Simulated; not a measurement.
# Sc2InN3: from a guess to a relaxed structure, part 3 of 4

Where does this trial cell of Sc2InN3 go when cell and atoms are let free?

DFT PBE, scalar-relativistic, plane waves, PAW. The steps go on from the part before.

## 6. Relaxation on the finer mesh

The end of the coarse run is made exact in the group found at a tolerance of 0.06 Å and reduced to its primitive cell.

Contents of input.yaml:

```yaml
crystal:
  lattice:
    - [4.2191948388, 0.0, 0.0]
    - [0.0, 4.2191948388, 0.0]
    - [0.0, 0.0, 5.6361029644]
  atoms:
    - { symbol: Sc, position: [0.0, 0.0, 0.5], spin: -0.6 }
    - { symbol: Sc, position: [0.0, 0.0, 0.0], spin: -0.11 }
    - { symbol: In, position: [0.5, 0.5, 0.5] }
    - { symbol: "N", position: [0.5, 0.0, 0.0], spin: 0.23 }
    - { symbol: "N", position: [0.0, 0.5, 0.0], spin: 0.23 }
    - { symbol: "N", position: [0.5, 0.5, 0.0], spin: 1.0 }
basis:
  ecutwfc: 420
kpoints:
  mp_grid: { grid: [10, 10, 8] }
hamiltonian:
  xc: pbe
scf:
  occupations: { method: gaussian, width: 0.1 }
output:
  forces: true
  stress: true
  eigenvalues: true
  populations: true
  write_density: true
  write_potential: true
  elf: true
  volumetric_format: npy
magnetization:
  spin_polarized: true
relax:
  adjacent_minimum: "off"
  f_tol: 0.01
  max_steps: 80
  cell: { stress_tol: 0.05 }
```

The run is started by

```
> dft run input.yaml --threads 1 --pin off --max-ram 2560MiB --backend cpu --events-out ev --progress --plain --runs-dir out
```

Standard output:

```text
Warning: RAYON_NUM_THREADS=1 ignored (pool sized by the plan → 1); use --threads N
Engine: dft, aarch64-unknown-linux-gnu
Pseudopotentials: kind: paw
Pseudopotential: Sc, paw, valence charge 11, recommended cutoff 420 eV (normal), Sc.paw
Pseudopotential: In, paw, valence charge 13, recommended cutoff 420 eV (normal), In.paw
Pseudopotential: N, paw, valence charge 5, recommended cutoff 420 eV (normal), N.paw
Functional definition: PBE
  parameter kappa = 0.804
  parameter beta = 0.06672455060314922
  exchange = pbe_x(kappa = kappa, mu = beta*pi^2/3)
  correlation = pbe_c(beta = beta)
Crystal: 6 atoms, lattice volume = 100.332 Å³
Basis set: ecut = 420 eV, 1935 PW (Γ), exchange–correlation on 60×60×80 points (8 copies of the dense FFT grid, shifted against one another)
Bands: 33, of which v1, the nominal top of the filled ones, is band 25 counted from 1 (24 counted from 0)
Symmetry: 16 space group operations
Space group: P4/mmm (ITA 123), of the structure as read, at distance tolerance 4.6e-5 Å
Magnetic group: BNS 123.339 (UNI 999), of the structure as read, at distance tolerance 4.6e-5 Å
k-points: 105 of 800
Non-local potential: Sc, projectors of the file, l = 0: 3, l = 1: 2, l = 2: 3, l = 3: 1
Non-local potential: In, projectors of the file, l = 0: 2, l = 1: 2, l = 2: 2, l = 3: 2
Non-local potential: N, projectors of the file, l = 0: 2, l = 1: 2, l = 2: 1
PAW form: soft (Blöchl's): semilocal exchange-correlation on the pseudo side does not see the compensation charge
PAW one-centre angular grid: Sc, 590 points (default); XC on 64 Gauss nodes
PAW one-centre angular grid: In, 590 points (default); XC on 64 Gauss nodes
PAW one-centre angular grid: N, 110 points (default); XC on 64 Gauss nodes
Initial density: superposition of atomic densities (chi_scale 0.1, normalization cell, long waves kept (reshape's long-wave potential 0.24 eV rms))
Starting moments: Σ|m| = 2.17 μB on 5 of 6 sites
Initial wavefunctions: pseudopotential atomic-orbital guess
Functional: x = pbe(κ = 0.804, μ = 0.2195149727645171), c = pbe(β = 0.06672455060314922)
SCF iter   1: F=—  HF=-11013.539823 eV  |F-HF|=—  |Δ(HF+E_count)|=         —  Δρ=7.24e-2 (↑7.24e-2 ↓5.88e-2)  dr2=3.92e1  dr2_m=7.96e-2  M=0.586 μB ∫|m|=1.716 μB  β_m=0.30  ethr=3.10e-3  ⟨swp⟩=5.8  Hψ=28343  notcnv=0
Mixer restart at iter 1: flushing history
preconditioner: auto → Kerker (q_TF=auto, 2.429 Å⁻¹)  [metal: Δε(μ)=0.001 eV  Ē_g=9.348 eV  σ=0.100 eV  W_gap=0.01  n_scr=28 (ndim 8)  ℏωp=21.6 eV  f_vac=0.000  D(μ)=6.90/eV (n_scr^D=82)]
spin=Collinear: Kerker preconditioning applied to the charge; magnetization (m = ρ↑ − ρ↓) channel mixes plain (no charge-response kernel on spin).
SCF iter   2: F=—  HF=-11014.390112 eV  |F-HF|=—  |Δ(HF+E_count)|=   8.50e-1  Δρ=4.13e-2 (↑4.13e-2 ↓3.15e-2)  dr2=1.38e1  dr2_m=5.64e-2  M=0.378 μB ∫|m|=1.602 μB  β_m=0.47  ethr=3.10e-3  ⟨swp⟩=3.0  Hψ=15088  notcnv=0  defer=400
SCF iter   3: F=—  HF=-11012.926857 eV  |F-HF|=—  |Δ(HF+E_count)|=    1.46e0  Δρ=1.72e-2 (↑1.52e-2 ↓1.72e-2)  dr2=8.87e-1  dr2_m=2.84e-2  M=0.051 μB ∫|m|=1.596 μB  β_m=0.71  ethr=3.10e-3  ⟨swp⟩=3.2  Hψ=15215  notcnv=0  defer=382
SCF iter   4: F=—  HF=-11014.122994 eV  |F-HF|=—  |Δ(HF+E_count)|=    1.20e0  Δρ=8.47e-3 (↑8.29e-3 ↓8.47e-3)  dr2=4.57e-1  dr2_m=2.32e-3  M=-0.050 μB ∫|m|=1.626 μB  β_m=0.80  ethr=1.77e-3  ⟨swp⟩=2.7  Hψ=14554  notcnv=0  defer=354
SCF iter   5: F=—  HF=-11014.308605 eV  |F-HF|=—  |Δ(HF+E_count)|=   1.86e-1  Δρ=4.19e-3 (↑4.19e-3 ↓4.12e-3)  dr2=1.16e-1  dr2_m=2.47e-3  M=-0.115 μB ∫|m|=1.657 μB  β_m=0.90  ethr=9.13e-4  ⟨swp⟩=2.1  Hψ=9910  notcnv=0  defer=354
SCF iter   6: F=—  HF=-11014.348070 eV  |F-HF|=—  |Δ(HF+E_count)|=         —  Δρ=3.72e-3 (↑3.70e-3 ↓3.72e-3)  dr2=1.07e-2  dr2_m=1.06e-2  M=-0.426 μB ∫|m|=1.867 μB  β_m=0.90  ethr=2.32e-4  ⟨swp⟩=2.2  Hψ=10982  notcnv=0  defer=364
Mixer restart at iter 6: flushing history
SCF iter   7: F=—  HF=-11014.359128 eV  |F-HF|=—  |Δ(HF+E_count)|=   1.11e-2  Δρ=2.75e-3 (↑2.75e-3 ↓2.62e-3)  dr2=4.73e-3  dr2_m=6.10e-3  M=-0.604 μB ∫|m|=2.037 μB  β_m=0.78  ethr=2.14e-5  ⟨swp⟩=2.0  Hψ=12862  notcnv=0  defer=365
SCF iter   8: F=—  HF=-11014.367696 eV  |F-HF|=—  |Δ(HF+E_count)|=   8.57e-3  Δρ=1.11e-3 (↑1.02e-3 ↓1.11e-3)  dr2=4.37e-4  dr2_m=9.00e-4  M=-0.759 μB ∫|m|=2.208 μB  β_m=0.97  ethr=9.46e-6  ⟨swp⟩=2.0  Hψ=12924  notcnv=0  defer=364
SCF iter   9: F=—  HF=-11014.370855 eV  |F-HF|=—  |Δ(HF+E_count)|=   3.16e-3  Δρ=5.43e-4 (↑5.05e-4 ↓5.43e-4)  dr2=1.85e-4  dr2_m=2.10e-4  M=-0.804 μB ∫|m|=2.289 μB  β_m=0.99  ethr=8.74e-7  ⟨swp⟩=2.2  Hψ=12875  notcnv=0  defer=362
SCF iter  10: F=—  HF=-11014.370959 eV  |F-HF|=—  |Δ(HF+E_count)|=   1.04e-4  Δρ=3.98e-4 (↑3.98e-4 ↓3.91e-4)  dr2=1.70e-5  dr2_m=1.36e-4  M=-0.791 μB ∫|m|=2.298 μB  β_m=0.99  ethr=3.71e-7  ⟨swp⟩=2.0  Hψ=11972  notcnv=0  defer=360
SCF iter  11: F=—  HF=-11014.371110 eV  |F-HF|=—  |Δ(HF+E_count)|=   1.51e-4  Δρ=2.34e-4 (↑2.34e-4 ↓2.32e-4)  dr2=3.05e-5  dr2_m=4.52e-5  M=-0.788 μB ∫|m|=2.331 μB  β_m=1.00  ethr=3.40e-8  ⟨swp⟩=3.0  Hψ=13331  notcnv=0  defer=360
SCF iter  12: F=—  HF=-11014.370905 eV  |F-HF|=—  |Δ(HF+E_count)|=   2.04e-4  Δρ=1.83e-4 (↑1.78e-4 ↓1.83e-4)  dr2=7.53e-6  dr2_m=2.76e-5  M=-0.783 μB ∫|m|=2.338 μB  β_m=1.00  ethr=3.40e-8  ⟨swp⟩=2.0  Hψ=12387  notcnv=0  defer=358
SCF iter  13: F=—  HF=-11014.370916 eV  |F-HF|=—  |Δ(HF+E_count)|=   1.09e-5  Δρ=9.92e-5 (↑8.54e-5 ↓9.92e-5)  dr2=5.26e-6  dr2_m=6.92e-6  M=-0.772 μB ∫|m|=2.354 μB  β_m=1.00  ethr=1.51e-8  ⟨swp⟩=3.0  Hψ=13457  notcnv=0  defer=358
SCF iter  14: F=—  HF=-11014.370918 eV  |F-HF|=—  |Δ(HF+E_count)|=   2.26e-6  Δρ=5.48e-5 (↑4.32e-5 ↓5.48e-5)  dr2=3.54e-6  dr2_m=1.95e-6  M=-0.771 μB ∫|m|=2.364 μB  β_m=1.00  ethr=1.05e-8  ⟨swp⟩=2.4  Hψ=12413  notcnv=0  defer=358
SCF iter  15: F=—  HF=-11014.370920 eV  |F-HF|=—  |Δ(HF+E_count)|=   1.60e-6  Δρ=3.47e-5 (↑2.79e-5 ↓3.47e-5)  dr2=4.70e-7  dr2_m=8.44e-7  M=-0.771 μB ∫|m|=2.360 μB  β_m=1.00  ethr=7.08e-9  ⟨swp⟩=2.0  Hψ=12205  notcnv=0  defer=358
SCF iter  16: F=—  HF=-11014.370920 eV  |F-HF|=—  |Δ(HF+E_count)|=   4.80e-7  Δρ=1.22e-5 (↑1.00e-5 ↓1.22e-5)  dr2=2.87e-7  dr2_m=8.43e-8  M=-0.772 μB ∫|m|=2.361 μB  β_m=1.00  ethr=9.41e-10  ⟨swp⟩=2.0  Hψ=11851  notcnv=0  defer=358
SCF iter  17: F=—  HF=-11014.370920 eV  |F-HF|=—  |Δ(HF+E_count)|=   7.61e-9  Δρ=4.06e-6 (↑3.83e-6 ↓4.06e-6)  dr2=3.14e-8  dr2_m=1.09e-8  M=-0.772 μB ∫|m|=2.362 μB  β_m=1.00  ethr=5.73e-10  ⟨swp⟩=2.0  Hψ=11811  notcnv=0  defer=358
SCF iter  18: F=-11014.370920 eV  HF=-11014.370920 eV  |F-HF|=3.61e-9  |Δ(HF+E_count)|=   7.39e-9  Δρ=1.94e-6 (↑1.25e-6 ↓1.94e-6)  dr2=6.37e-9  dr2_m=1.30e-9  M=-0.773 μB ∫|m|=2.362 μB  ethr=6.27e-11  ⟨swp⟩=11.0  Hψ=41515  notcnv=0
SCF 1 converged in 18 iterations: F = -11014.370920 eV  dr2 = 6.37e-9
relax step   1: F+E_penalty+E_count = -11014.37092032 eV  Δ(F+E_penalty+E_count) = +0.000e0 eV  max|allowed force component| = 9.138e-30 eV/Å  Δτ_max = 0.0000 Å  P = -0.002 GPa  Ω = 100.332 Å³  (18 SCF iters, dr2 threshold 1.00e-7 eV, accepted)
[... from here on, the SCF cycles and remarks between the steps are left out ...]
relax step   2: F+E_penalty+E_count = -11014.38442714 eV  Δ(F+E_penalty+E_count) = -1.351e-2 eV  max|allowed force component| = 1.173e-28 eV/Å  Δτ_max = 0.0000 Å  P = +0.034 GPa  Ω = 101.540 Å³  energy of the carried Pulay correction = -2.244e-3 eV  (11 SCF iters, dr2 threshold 6.00e-7 eV, accepted)
relax step   3: F+E_penalty+E_count = -11014.38642989 eV  Δ(F+E_penalty+E_count) = -2.003e-3 eV  max|allowed force component| = 1.496e-29 eV/Å  Δτ_max = 0.0000 Å  P = -0.067 GPa  Ω = 102.937 Å³  energy of the carried Pulay correction = -4.801e-3 eV  (11 SCF iters, dr2 threshold 6.00e-7 eV, accepted)
relax step   4: F+E_penalty+E_count = -11014.38728889 eV  Δ(F+E_penalty+E_count) = -8.590e-4 eV  max|allowed force component| = 1.501e-28 eV/Å  Δτ_max = 0.0000 Å  P = +0.021 GPa  Ω = 102.595 Å³  energy of the carried Pulay correction = -4.185e-3 eV  (8 SCF iters, dr2 threshold 1.18e-7 eV, accepted)
relax step   5: F+E_penalty+E_count = -11014.39295210 eV  Δ(F+E_penalty+E_count) = -5.663e-3 eV  max|allowed force component| = 1.561e-28 eV/Å  Δτ_max = 0.0000 Å  P = +0.087 GPa  Ω = 102.595 Å³  stress off target by 1.79e-1 GPa  SCF on the basis re-selected at this cell (its energy is not comparable with the rows above)  (12 SCF iters)
relax step   6: F+E_penalty+E_count = -11014.39260915 eV  Δ(F+E_penalty+E_count) = +3.429e-4 eV  max|allowed force component| = 2.531e-29 eV/Å  Δτ_max = 0.0000 Å  P = -0.003 GPa  Ω = 102.886 Å³  energy of the carried Pulay correction = -5.121e-4 eV  (8 SCF iters, dr2 threshold 8.02e-8 eV, accepted)
relax step   7: F+E_penalty+E_count = -11014.39314915 eV  Δ(F+E_penalty+E_count) = -5.400e-4 eV  max|allowed force component| = 1.522e-29 eV/Å  Δτ_max = 0.0000 Å  P = +0.000 GPa  Ω = 102.886 Å³  stress off target by 1.86e-2 GPa  SCF on the basis re-selected at this cell (its energy is not comparable with the rows above)  (9 SCF iters)
basis re-selected at this cell: Δ(F+E_penalty+E_count) = -5.400e-4 eV, ΔP = +0.003 GPa vs the last step (what re-selecting the basis moved, of the pressure what is left beyond the Pulay correction that the steps carried, after the strain that the cell walked since its last selection, with what the two solves' SCF thresholds leave and, on support functions, any second-order correction that the steps lacked; it is no measure of the basis error at this ecutwfc). This SCF's stress stands 1.86e-2 GPa from its target on what of the cell is left free (relax.cell.stress_tol is 5.00e-2 GPa) and its largest allowed force component is 1.52e-29 eV/Å (relax.f_tol is 1.00e-2 eV/Å): within both
SCF converged after 9 iterations
Magnetization: -0.6082 μB (24.6959 up, 25.3041 down)
Absolute magnetization: 2.4833 μB (∫|ρ↑−ρ↓|, with the PAW one-centre terms)
Spin contamination: 0.7963 ħ² per cell (⟨S²⟩ above its minimum at these occupations)
Per-site moments (μB) at R_I (Å): [(-0.6856013522226643, 1.2038267146596002), (-0.10348034447837283, 0.8659387084954994), (-0.08669163727255946, 1.2038267146596002), (0.05893332332266536, 0.8659387084954994), (0.05893332332266516, 0.8659387084954994), (0.6041676070968781, 0.8659387084954994)]
Free energy (F): -11014.393149 eV
Harris-Foulkes:  -11014.393149 eV  (|F-HF|=1.82e-11)
Internal energy: -11014.372229 eV  (E = F + TS)
E sigma→0 (E₀):  -11014.382689 eV
Entropy (-TS):   -0.020920 eV (-3.487 meV/atom)
Fermi energy:    8.092256 eV
--- Per-component energies (eV) ---
  E_band       = -383.752433
  E_kinetic    = 1133.788906
  E_local      = -3450.382876  (includes V_loc(G=0)·N_el)
  E_nonlocal   = 672.979819
  E_hartree    = 1211.838333
  E_xc         = -599.744750
  E_vxc        = -580.307039  (∫ρ·V_xc dr)
  E_paw        = -6440.739967  (= ΣΔE_a)
  E_vpaw       = -583.508240  (= ΣTr[D̂ρ^β])
  E_aug_tail   = 0.000302  (compensation charges beyond the density's cutoff)
  E_ewald      = -3542.111996
  E_smearing   = -0.020920  (= −TS)
  E_closure    = -0.000000  (closes the sum)
  Σ components = -11014.393149   (vs F -11014.393149, Δ=0.00e0)
--- Forces (eV/Å), atoms counted from 1 ---
  atom   1  Sc    -0.00000000    -0.00000000     0.00000000
  atom   2  Sc    -0.00000000    -0.00000000     0.00000000
  atom   3  In     0.00000000     0.00000000     0.00000000
  atom   4  N      0.00000000     0.00000000     0.00000000
  atom   5  N      0.00000000     0.00000000     0.00000000
  atom   6  N      0.00000000     0.00000000     0.00000000
  max |Σ_I F_I| component: 2.23e-29 eV/Å
--- Stress (GPa, compression-positive) ---
       -0.009199       0.000000       0.000000
        0.000000      -0.009199       0.000000
        0.000000       0.000000       0.018626
  P = ⅓ Tr σ = 0.0001 GPa (0.001 kbar)
--- Band table (eV; the first three rows and the last of 210) ---
  k-point 0 ↑: bands = ["-41.6268", "-39.8784", "-20.3319", "-20.2645", "-20.2645", "-18.7428", "-18.5148", "-18.5148", "-7.4331", "-6.2126", "-6.1652", "-6.0958", "-6.0958", "-6.0954", "-4.2631", "-2.0678", "2.3335", "3.2835", "3.2835", "3.7950", "7.3473", "7.8682", "7.8682", "8.0873", "8.3771", "8.7636", "9.1979", "9.1979", "10.0458", "11.0492", "11.0492", "11.5698", "11.6662"]
[... 3 lines left out ...]
--- Relaxed structure (5 steps of the walk, 5 accepted, 2 SCFs on fresh bases) ---
  F+E_penalty+E_count = -11014.39314915 eV   max|allowed force component| = 1.522e-29 eV/Å   (the final SCF, on the basis selected at the relaxed cell)
  cell:  # Å, volume = 102.8860 Å³
    - [4.198490707856966, 1.8580310981951353e-34, 0.0]
    - [1.8580310981951353e-34, 4.198490707856966, 0.0]
    - [0.0, 0.0, 5.836735586228364]
  atoms:
    - { symbol: Sc, position: [2.471052328045226e-35, -9.212582341479496e-37, 0.5] }
    - { symbol: Sc, position: [2.1857594555348934e-35, 8.618222190416302e-37, 0.0] }
    - { symbol: In, position: [0.5, 0.5, 0.5] }
    - { symbol: N, position: [0.5, -1.9911065060616965e-36, 0.0] }
    - { symbol: N, position: [-2.601811561279128e-35, 0.5, 0.0] }
    - { symbol: N, position: [0.5, 0.5, 0.0] }
--- Löwdin populations: 6 sites ---
  site symbol       q [e]    m [muB]
     0     Sc     10.2450    -0.9437
     1     Sc     10.0822    -0.2857
     2     In     13.2642    -0.2534
     3      N      5.5345     0.0768
     4      N      5.5345     0.0768
     5      N      5.1856     0.7393
  spilling = 0.003079 (of n_electrons = 50.000000)
```

Wall time 7.3 min (1 thread of Arm Neoverse V2, shared host); peak memory 0.78 GiB.

The steps of the relaxation:

| step | energy from step 1 (eV/cell) | largest force component (eV/Å) | pressure (GPa) | volume (Å³) |
| --- | --- | --- | --- | --- |
| 1 | 0.0000 | 0.0000 | 0.00 | 100.33 |
| 2 | -0.0135 | 0.0000 | 0.03 | 101.54 |
| 3 | -0.0155 | 0.0000 | -0.07 | 102.94 |
| 4 | -0.0164 | 0.0000 | 0.02 | 102.59 |
| 5 | -0.0220 | 0.0000 | 0.09 | 102.59 |
| 6 | -0.0217 | 0.0000 | 0.00 | 102.89 |
| 7 | -0.0222 | 0.0000 | 0.00 | 102.89 |

Step 1 is the start. Steps 5, 7 each repeat the geometry before them on a plane-wave basis chosen anew, so the energy can jump there without any move.

|  | before | after | change |
| --- | --- | --- | --- |
| a (Å) | 4.219 | 4.198 | -0.5 % |
| b (Å) | 4.219 | 4.198 | -0.5 % |
| c (Å) | 5.636 | 5.837 | +3.6 % |
| volume (Å³/atom) | 16.72 | 17.15 | +2.5 % |
| shortest distance (Å) | 2.110 | 2.099 | -0.5 % |
| space group (0.01 Å) | P4/mmm | P4/mmm | same |

The run keeps the 16 symmetry operations of the start, so it could not have lowered the symmetry.

Site by site:

| atom | moment in the atom's sphere (μB) | Löwdin electrons |
| --- | --- | --- |
| Sc1 | -0.69 | 10.24 |
| Sc2 | -0.10 | 10.08 |
| In3 | -0.09 | 13.26 |
| N4 | 0.06 | 5.53 |
| N5 | 0.06 | 5.53 |
| N6 | 0.60 | 5.19 |

The Löwdin counts miss 0.15 of the 50 electrons, which the atomic orbitals do not span, so they are no charges.

Density in a lattice plane of the grid's cell (edges 4.20 and 4.20 Å, at 0.000 of the third edge), which holds Sc and N.

Values in e/Å³, 12 rows by 12 columns:
```
6.28 4.46 1.38 0.45 0.90 2.20 2.49 2.20 0.90 0.45 1.38 4.46
2.27 1.38 0.41 0.22 0.38 0.74 0.93 0.74 0.38 0.22 0.41 1.38
0.64 0.45 0.22 0.15 0.21 0.36 0.44 0.36 0.21 0.15 0.22 0.45
1.36 0.90 0.38 0.21 0.31 0.68 0.93 0.68 0.31 0.21 0.38 0.90
3.78 2.20 0.74 0.36 0.68 1.96 2.72 1.96 0.68 0.36 0.74 2.20
3.77 2.49 0.93 0.44 0.93 2.72 3.45 2.72 0.93 0.44 0.93 2.49
3.78 2.20 0.74 0.36 0.68 1.96 2.72 1.96 0.68 0.36 0.74 2.20
1.36 0.90 0.38 0.21 0.31 0.68 0.93 0.68 0.31 0.21 0.38 0.90
0.64 0.45 0.22 0.15 0.21 0.36 0.44 0.36 0.21 0.15 0.22 0.45
2.27 1.38 0.41 0.22 0.38 0.74 0.93 0.74 0.38 0.22 0.41 1.38
6.28 4.46 1.38 0.45 0.90 2.20 2.49 2.20 0.90 0.45 1.38 4.46
7.37 6.28 2.27 0.64 1.36 3.78 3.77 3.78 1.36 0.64 2.27 6.28
```
Columns run along the first of these edges and rows up along the second, over one cell in 12 and 12 even steps from the bottom left corner. Atoms in the plane (fractional): Sc at (0.00, 0.00), N at (0.50, 1.00), N at (1.00, 0.50), N at (0.50, 0.50).

ELF in the same plane.

Ten even steps from '0' (0.00) to '9' (0.91):
```
236763269984248996236763
677742259986568995224777
776421136777677763112467
442100013445554431000124
322110011233333211001122
776532112355655321123567
999853224678887642235899
888864246887778864246888
456764357875457875346765
124664358863236885346642
456764357875457875346765
888864246887778864246888
999853224678887642235899
776532112355655321123567
322110011233333211001122
442100013445554431000124
776421136777677763112467
677742259986568995224777
236763269984248996236763
015764379973137997346751
```
Columns run along the first of these edges and rows up along the second, over one cell in 24 and 20 even steps from the bottom left corner. Atoms in the plane (fractional): Sc at (0.00, 0.00), N at (0.50, 1.00), N at (1.00, 0.50), N at (0.50, 0.50).

Both are smooth fields of the valence electrons: close to the nuclei they are not physical.

Spin density (up less down) in a lattice plane of the grid's cell (edges 4.20 and 4.20 Å, at 0.000 of the third edge), which holds Sc and N.

Ten even steps from ' ' (-0.13 e/Å³) to '@' (0.44 e/Å³):
```
    ........::::::::..      ..::::::::........  
..........::::::::....      ....::::::::........
..........::::::::..............::::::::........
......::::::::::::::..........::::::::::::::....
::::::::::::::::::::::::::::::::::::::::::::::::
::::::::::::::::::::::::::::::::::::::::::::::::
::::::..::::::::::::----==----::::::::::::..::::
::::......::::::::--++++**++++--::::::::......::
::..  ......::::--==**%%%%%%**==--::::......  ..
--      ....::::--++##@@@@@@##++--::::....      
::..  ......::::--==**%%%%%%**==--::::......  ..
::::......::::::::--++++**++++--::::::::......::
::::::..::::::::::::----==----::::::::::::..::::
::::::::::::::::::::::::::::::::::::::::::::::::
::::::::::::::::::::::::::::::::::::::::::::::::
......::::::::::::::..........::::::::::::::....
..........::::::::..............::::::::........
..........::::::::....      ....::::::::........
    ........::::::::..      ..::::::::........  
      ......::::::::::::--::::::::::::......    
```
Columns run along the first of these edges and rows up along the second, over one cell in 24 and 20 even steps from the bottom left corner. Atoms in the plane (fractional): Sc at (0.00, 0.00), N at (0.50, 1.00), N at (1.00, 0.50), N at (0.50, 0.50).

Maxima of ELF outside the ion cores: 0.91 on the N–Sc line, 0.7 Å from N; 0.90 beside N, off the lines to its neighbours, 0.6 Å from N; 0.52 beside In, off the lines to its neighbours, 1.5 Å from In.

(Part 3 of 4 ends here.)
